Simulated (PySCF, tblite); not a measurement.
**methyl propyl sulfone (C₄H₁₀O₂S): geometry, infrared bands and NMR shifts**

Aim: predict the infrared bands and NMR shifts of methyl propyl sulfone (C₄H₁₀O₂S) (`CCCS(C)(=O)=O`).

Programs: tblite 0.8.0 and PySCF 2.14.0, with density-fitted response routines of our own. Each step states its level of theory. These are calculated values for one molecule in the gas phase, unless marked as measured. Atoms count from 0, in the outputs and in this text.

### 1 The starting structure

17 atoms, charge 0, multiplicity 1; geometry from: force field or distance geometry start.

Bonds of the start (Å): C0–C1 1.48, C1–C2 1.51, C2–S3 1.74, S3–C4 1.79, S3–O5 1.53, S3–O6 1.51, C0–H7 1.13, C0–H8 1.13, C0–H9 1.10, C1–H10 1.12, C1–H11 1.14, C2–H12 1.12, C2–H13 1.12, C4–H14 1.12, C4–H15 1.11, C4–H16 1.11.

### 2 Geometry optimisation with GFN2-xTB

The job: settings as JSON, then the geometry in Å.

```
{"job": {"kind": "relax", "xc": "GFN2-xTB", "basis": "xTB"}, "charge": 0, "multiplicity": 1}
C     -2.119600     0.458300     0.221000
C     -1.432800    -0.636700    -0.507800
C     -0.001000    -0.357200    -0.897900
S      0.901800    -0.011400     0.550400
C      2.624400     0.340600     0.212400
O      0.857700    -1.240700     1.458700
O      0.315000     1.128500     1.342100
H     -3.234100     0.322600     0.087500
H     -1.927800     0.478800     1.334600
H     -1.946800     1.479200    -0.163700
H     -2.044600    -0.979000    -1.375600
H     -1.347300    -1.493200     0.244200
H      0.420900    -1.260500    -1.398500
H      0.050400     0.463600    -1.658100
H      2.699300     1.353800    -0.262500
H      3.063900    -0.471100    -0.399200
H      3.113500     0.436500     1.202400
```

Run with:

```
> OMP_NUM_THREADS=1 python probes_run.py task.json out
```

The driver reads the jobs from task.json and runs them one after another.

The log of the run:

```text
step      E/eV     max force
  0    -679.86648    6.843
  1    -680.55298    1.461
  2    -680.61359    0.549
  3    -680.65154    0.501
  4    -680.68103    0.392
  5    -680.69486    0.254
  6    -680.70622    0.211
  7    -680.71399    0.299
  8    -680.72284    0.298
  9    -680.73116    0.234
 10    -680.73824    0.231
 11    -680.74400    0.264
 12    -680.75120    0.244
 13    -680.76026    0.291
 14    -680.76942    0.248
 15    -680.77611    0.175
 16    -680.78070    0.161
 17    -680.78441    0.140
 18    -680.78758    0.128
 19    -680.79037    0.126
 20    -680.79284    0.115
 21    -680.79551    0.140
 22    -680.79915    0.184
 23    -680.80391    0.212
 24    -680.80862    0.195
 25    -680.81190    0.119
 26    -680.81378    0.096
 27    -680.81523    0.089
 28    -680.81692    0.126
 29    -680.81848    0.111
 30    -680.81960    0.065
 31    -680.82043    0.071
 32    -680.82133    0.093
 33    -680.82238    0.113
 34    -680.82332    0.079
 35    -680.82402    0.063
 36    -680.82470    0.078
 37    -680.82570    0.101
 38    -680.82715    0.135
 39    -680.82872    0.114
 40    -680.82994    0.075
 41    -680.83082    0.079
 42    -680.83174    0.098
 43    -680.83306    0.107
 44    -680.83472    0.137
 45    -680.83607    0.138
 46    -680.83757    0.112
 47    -680.83890    0.097
 48    -680.84160    0.087
 49    -680.84278    0.088
 50    -680.84470    0.078
 51    -680.84552    0.061
 52    -680.84617    0.071
 53    -680.84671    0.046
 54    -680.84729    0.058
 55    -680.84761    0.038
 56    -680.84786    0.033
 57    -680.84807    0.036
 58    -680.84828    0.036
 59    -680.84851    0.035
 60    -680.84874    0.045
 61    -680.84894    0.046
 62    -680.84911    0.038
 63    -680.84924    0.028
 64    -680.84936    0.024
 65    -680.84947    0.023
 66    -680.84957    0.019
 67    -680.84964    0.016
 68    -680.84968    0.014
 69    -680.84971    0.012
 70    -680.84973    0.011
 71    -680.84975    0.009
```

It took 0.45 s on 1 thread of Arm Neoverse V1, shared host.

Step by step: (not every step is listed)

```
step  energy from step 0 (eV)  largest force (eV/Å)
   0                   0.0000                6.8434
   1                  -0.6865                1.4607
   2                  -0.7471                0.5494
   3                  -0.7851                0.5005
   4                  -0.8145                0.3915
   5                  -0.8284                0.2541
   6                  -0.8397                0.2114
   7                  -0.8475                0.2987
   8                  -0.8564                0.2976
  13                  -0.8938                0.2910
  18                  -0.9211                0.1278
  23                  -0.9374                0.2123
  28                  -0.9504                0.1259
  33                  -0.9559                0.1127
  38                  -0.9607                0.1352
  43                  -0.9666                0.1067
  48                  -0.9751                0.0871
  53                  -0.9802                0.0464
  58                  -0.9818                0.0356
  63                  -0.9828                0.0281
  66                  -0.9831                0.0190
  67                  -0.9832                0.0157
  68                  -0.9832                0.0144
  69                  -0.9832                0.0123
  70                  -0.9832                0.0110
  71                  -0.9833                0.0094
```

Close pairs (by a distance rule), those that changed most:

```
  bond  before (Å)  after (Å)  change (Å)
 S3–O5       1.529      1.437      -0.092
 C2–S3       1.741      1.825      +0.084
 S3–O6       1.507      1.438      -0.069
C1–H11       1.143      1.092      -0.051
 C0–H8       1.130      1.086      -0.044
 C0–H7       1.131      1.087      -0.044
 C0–C1       1.484      1.524      +0.040
C4–H14       1.121      1.082      -0.040
```

The next job starts from the end point, and lists it.

### 3 Vibrational analysis with GFN2-xTB

The job: settings as JSON, then the geometry in Å.

```
{"job": {"kind": "ir", "xc": "GFN2-xTB", "basis": "xTB"}, "charge": 0, "multiplicity": 1}
C     -2.268570     0.426544     0.129699
C     -1.411262    -0.660613    -0.506210
C     -0.010081    -0.160340    -0.806496
S      0.917998    -0.009577     0.758187
C      2.639560     0.209926     0.209268
O      0.826473    -1.256460     1.466408
O      0.524568     1.183842     1.456830
H     -3.236952     0.025473     0.417010
H     -1.776476     0.820986     1.013799
H     -2.428502     1.244926    -0.569809
H     -1.880910    -1.015047    -1.428102
H     -1.321240    -1.507314     0.177494
H      0.551547    -0.870030    -1.407649
H     -0.011481     0.821677    -1.270278
H      2.681461     1.083108    -0.428084
H      2.949330    -0.684262    -0.314567
H      3.247538     0.359192     1.092588
```

The log of the run:

```text
mode    cm-1     km/mol
  1      23.7      1.73
  2     121.3      0.24
  3     124.2      0.96
  4     161.1      6.57
  5     224.1      0.46
  6     245.5      1.27
  7     279.5      3.16
  8     310.9      7.24
  9     374.6     20.75
 10     454.5     63.51
 11     471.3     71.34
 12     640.0     36.04
 13     708.4    181.90
 14     801.9     53.60
 15     837.8     12.43
 16     851.3     64.32
 17     860.3     13.06
 18     948.7      0.40
 19    1000.9      2.58
 20    1054.6      1.96
 21    1117.6    193.44
 22    1120.0    106.95
 23    1182.9      7.38
 24    1211.0     10.89
 25    1254.9    389.29
 26    1262.7    113.45
 27    1267.8     35.77
 28    1340.4      2.28
 29    1413.7      7.18
 30    1418.6      2.65
 31    1423.6      4.42
 32    1438.2     11.58
 33    1475.3      1.63
 34    1496.9      4.31
 35    1499.9      5.98
 36    2956.5     39.49
 37    2991.1      7.02
 38    3016.4     16.74
 39    3026.9      2.93
 40    3031.9     55.01
 41    3049.1     30.83
 42    3068.0      1.54
 43    3071.0      7.29
 44    3084.5      2.07
 45    3091.8      7.83
```

It took 0.52 s on 1 thread of Arm Neoverse V1, shared host.

Which atoms move in the most intense modes:

```
cm⁻¹  km/mol                               atoms
 454    63.5  O6 31 %, O5 31 %, C4 14 %, S3 12 %
 471    71.3  S3 17 %, C2 16 %, O5 16 %, O6 13 %
 708   181.9                    S3 39 %, C4 35 %
 851    64.3         H16 35 %, C4 14 %, H15 11 %
1118   193.4  O6 20 %, O5 19 %, S3 16 %, C1 13 %
1120   107.0  C1 19 %, O5 15 %, O6 15 %, C2 11 %
1255   389.3           S3 35 %, O5 23 %, O6 19 %
1263   113.5                  H10 29 %, H11 20 %
```

### 4 Shielding tensors: PBE0/pcSseg-1

The job, as its differences from that of step 3:

```diff
@@ -1,2 +1,2 @@
-{"job": {"kind": "ir", "xc": "GFN2-xTB", "basis": "xTB"}, "charge": 0, "multiplicity": 1}
+{"job": {"kind": "nmr", "xc": "PBE0", "basis": "pcSseg-1"}, "charge": 0, "multiplicity": 1}
 C     -2.268570     0.426544     0.129699
```

Method: GIAO PBE0/pcSseg-1 NMR shielding, non-relativistic, gas phase.

The log of the run:

```text
coarse grid: 14344 points
cycle   1  E = -706.1725960301  dE =  1.420e+00  |g| = 1.146e+00  |ddm| = 3.701e+00
cycle   2  E = -705.5872885411  dE =  5.853e-01  |g| = 2.118e+00  |ddm| = 2.753e+00
cycle   3  E = -706.4091848851  dE = -8.219e-01  |g| = 1.853e-01  |ddm| = 1.995e+00
cycle   4  E = -706.4167222448  dE = -7.537e-03  |g| = 6.635e-02  |ddm| = 2.014e-01
cycle   5  E = -706.4177669396  dE = -1.045e-03  |g| = 1.077e-02  |ddm| = 5.386e-02
cycle   6  E = -706.4177924542  dE = -2.551e-05  |g| = 3.039e-03  |ddm| = 1.332e-02
cycle   7  E = -706.4177945208  dE = -2.067e-06  |g| = 6.627e-04  |ddm| = 3.271e-03
final grid: 132720 points
cycle   8  E = -706.4827539783  dE = -2.854e-05  |g| = 1.184e-02  |ddm| = 2.569e-02
cycle   9  E = -706.4827190659  dE =  3.491e-05  |g| = 1.762e-02  |ddm| = 2.283e-02
cycle  10  E = -706.4827831575  dE = -6.409e-05  |g| = 2.476e-03  |ddm| = 1.497e-02
cycle  11  E = -706.4827842901  dE = -1.133e-06  |g| = 1.563e-04  |ddm| = 1.857e-03
cycle  12  E = -706.4827842963  dE = -6.207e-09  |g| = 4.782e-05  |ddm| = 2.294e-04
cycle  13  E = -706.4827842968  dE = -4.904e-10  |g| = 1.839e-05  |ddm| = 6.110e-05
converged SCF energy = -706.4827842968

GIAO shielding tensors (ppm)
atom      isotropic    diamagn.    paramagn.     s11        s22        s33       span
  0 C      171.239     248.353     -77.115    158.499    169.554    185.663     27.163
  1 C      168.777     248.939     -80.162    159.139    169.746    177.447     18.308
  2 C      124.850     260.178    -135.327    106.292    110.069    158.189     51.897
  3 S      205.011    1053.629    -848.618     56.197    192.628    366.208    310.010
  4 C      138.196     255.564    -117.368    109.306    116.652    188.631     79.325
  5 O      131.315     401.247    -269.932     60.129     95.257    238.560    178.432
  6 O      113.160     401.702    -288.542     63.346     91.756    184.379    121.033
  7 H       30.655      28.640       2.016     25.970     27.611     38.386     12.416
  8 H       29.500      31.162      -1.662     23.031     30.861     34.607     11.577
  9 H       30.896      30.395       0.501     27.164     28.422     37.100      9.936
 10 H       30.059      30.651      -0.592     24.425     28.292     37.459     13.034
 11 H       29.193      32.158      -2.965     24.978     28.924     33.677      8.699
 12 H       29.145      34.312      -5.167     25.234     29.152     33.049      7.815
 13 H       29.224      34.694      -5.470     26.370     29.154     32.149      5.780
 14 H       29.190      30.712      -1.522     26.238     27.682     33.650      7.412
 15 H       29.406      30.316      -0.910     26.257     27.593     34.368      8.110
 16 H       28.791      27.490       1.300     26.275     26.385     33.712      7.438
```


Shifts follow as δ = σ(reference) − σ, with reference shieldings (ppm) from runs at the same level and on the same kind of geometry: ¹H TMS 31.72, ¹³C TMS 186.9, ¹⁷O H2O 336.1, ³³S CS2 504. The references are single molecules in the gas phase, so shifts against H2O, NH3 or PH3 are not on the usual liquid scales. Atoms listed in one row are averaged.

```
        atoms                              environment  σ (ppm)  δ (ppm)  δ scaled to CDCl3
           C2                      sp3 CH2 bonded to S    124.9     62.1               54.3
           C4                methyl carbon bonded to S    138.2     48.7               41.2
           C1                                  sp3 CH2    168.8     18.1               15.8
           C0                            methyl carbon    171.2     15.7               13.4
H14, H15, H16  hydrogen on a methyl carbon bonded to S    29.13     2.59               2.55
     H12, H13       hydrogen on an sp3 CH2 bonded to S    29.18     2.53               2.49
     H10, H11                   hydrogen on an sp3 CH2    29.63     2.09               2.08
   H7, H8, H9              hydrogen on a methyl carbon    30.35     1.37               1.39
           S3                           sulfone sulfur      205      299                  –
       O5, O6                               S=O oxygen    122.2    213.8                  –
```

The scaled column applies a straight-line fit of computed shieldings to shifts measured in CDCl3, with any fitted terms for Cl, Br or S neighbours (root-mean-square error 0.16 ppm for H, 1.9 ppm for C).

Charges from the same density, by scheme (e):

```
 atoms  Mulliken    IAO  Hirshfeld  ESP fit
    C0     -0.28  -0.43      -0.12    -0.33
    C1     -0.29  -0.26      -0.07     0.21
    C2     -0.34  -0.46      -0.07    -0.45
    S3      0.89   1.98       0.53     1.13
    C4     -0.35  -0.63      -0.12    -0.74
O5, O6     -0.54  -0.90      -0.32    -0.55
```

Mayer bond orders: C0–C1 1.05, C1–C2 1.03, C2–S3 0.84, S3–C4 0.89, S3–O5 1.71, S3–O6 1.71.

The fields below are evaluated on a grid from the run's orbitals.

Frontier orbitals at PBE0/pcSseg-1, with the share of their density that lies nearest to each atom:

```
orbital  energy (eV)                                           lies on
   HOMO        -8.14          O6 32 %; O5 17 %; C2, C4 about 12 % each
   LUMO         0.91  H12 19 %; H10, H13, H15 about 11 % each; H14 9 %
```

ELF in a plane through or near 9 of the atoms.

Values, 10 rows by 14 columns:
```
0.00 0.00 0.00 0.00 0.00 0.00 0.00 0.00 0.00 0.00 0.00 0.00 0.00 0.00
0.00 0.00 0.00 0.00 0.00 0.02 0.06 0.01 0.00 0.00 0.00 0.00 0.00 0.00
0.00 0.00 0.00 0.00 0.01 0.62 0.84 0.49 0.05 0.69 0.03 0.00 0.00 0.00
0.00 0.00 0.62 0.97 0.04 0.48 0.51 0.49 0.83 0.98 0.33 0.61 0.01 0.00
0.00 0.01 0.94 1.00 0.65 0.54 0.27 0.13 0.37 0.37 0.98 0.99 0.14 0.00
0.00 0.00 0.09 0.71 0.52 0.62 0.85 0.67 0.48 0.87 0.34 0.46 0.01 0.00
0.00 0.00 0.17 0.99 0.98 0.02 0.83 0.65 0.61 0.97 0.43 0.00 0.00 0.00
0.00 0.00 0.00 0.48 0.26 0.03 1.00 0.70 0.31 1.00 0.92 0.00 0.00 0.00
0.00 0.00 0.00 0.00 0.00 0.00 0.10 0.02 0.00 0.08 0.01 0.00 0.00 0.00
0.00 0.00 0.00 0.00 0.00 0.00 0.00 0.00 0.00 0.00 0.00 0.00 0.00 0.00
```
The map spans 11.9 Å across and 8.8 Å up, centred on the molecule. Atoms in the plane (x, y in Å): C1 (1.5, -0.7), S3 (-1.0, 0.5), C4 (-2.7, 0.1), H7 (3.2, 0.7), H8 (1.7, 1.5), H10 (2.0, -1.6), H12 (-0.4, -1.7), H15 (-2.9, -0.9), H16 (-3.3, 0.8).

log10 of the density (e/Å³) in the same plane.

Ten even steps from '0' (-4.0) to '9' (0.9):
```
0000000000000000000000000000
0000000000011100000000000000
0000000001233321000000000000
0000000013455543222211000000
0000112234677764444432210000
0001234445789865566544321000
0012455555789865687665432000
0023567766788865788777643100
0024578877899765688888653100
0023578888899866788887643100
0023467887778888888766532000
0013467887667888898754321000
0012457776567887888754210000
0001345655467876788754200000
0001234443456765567653200000
0000012222345554455542100000
0000000000123332233221000000
0000000000011111111100000000
0000000000000000000000000000
0000000000000000000000000000
```
The map spans 11.9 Å across and 8.8 Å up, centred on the molecule. Atoms in the plane (x, y in Å): C1 (1.5, -0.7), S3 (-1.0, 0.5), C4 (-2.7, 0.1), H7 (3.2, 0.7), H8 (1.7, 1.5), H10 (2.0, -1.6), H12 (-0.4, -1.7), H15 (-2.9, -0.9), H16 (-3.3, 0.8).

On the surface of density 0.002 e/bohr³ the electrostatic potential runs from -1.76 V near O5 to 1.44 V near H12.

### 5 Summary of results

```
                                 quantity                       value
strongest single infrared mode (GFN2-xTB)       1255 cm⁻¹, 389 km/mol
             zero-point energy (GFN2-xTB)               86.9 kcal/mol
   ¹³C shifts against TMS (PBE0/pcSseg-1)  62.1, 48.7, 18.1, 15.7 ppm
    ¹H shifts against TMS (PBE0/pcSseg-1)  2.59, 2.53, 2.09, 1.37 ppm
   ³³S shifts against CS2 (PBE0/pcSseg-1)                     299 ppm
   ¹⁷O shifts against H2O (PBE0/pcSseg-1)                   213.8 ppm
    surface potential, least and greatest          -1.76 V and 1.44 V
```

**Reading.** Relaxing lowered the energy by 0.983 eV in 71 steps; the bonded pair that moved most is S3–O5, from 1.529 to 1.437 Å. All 45 modes are real, so the xTB geometry is a minimum. The strongest single mode, at 1255 cm⁻¹, is spread over several atoms, S3, O5, O6 among them. GFN2-xTB is a fitted tight-binding method: band positions and strengths are rough. Its intensities can rank the bands wrongly. At PBE0/pcSseg-1: Shielding is most anisotropic at S3 (span 310 ppm, paramagnetic term -849 ppm).
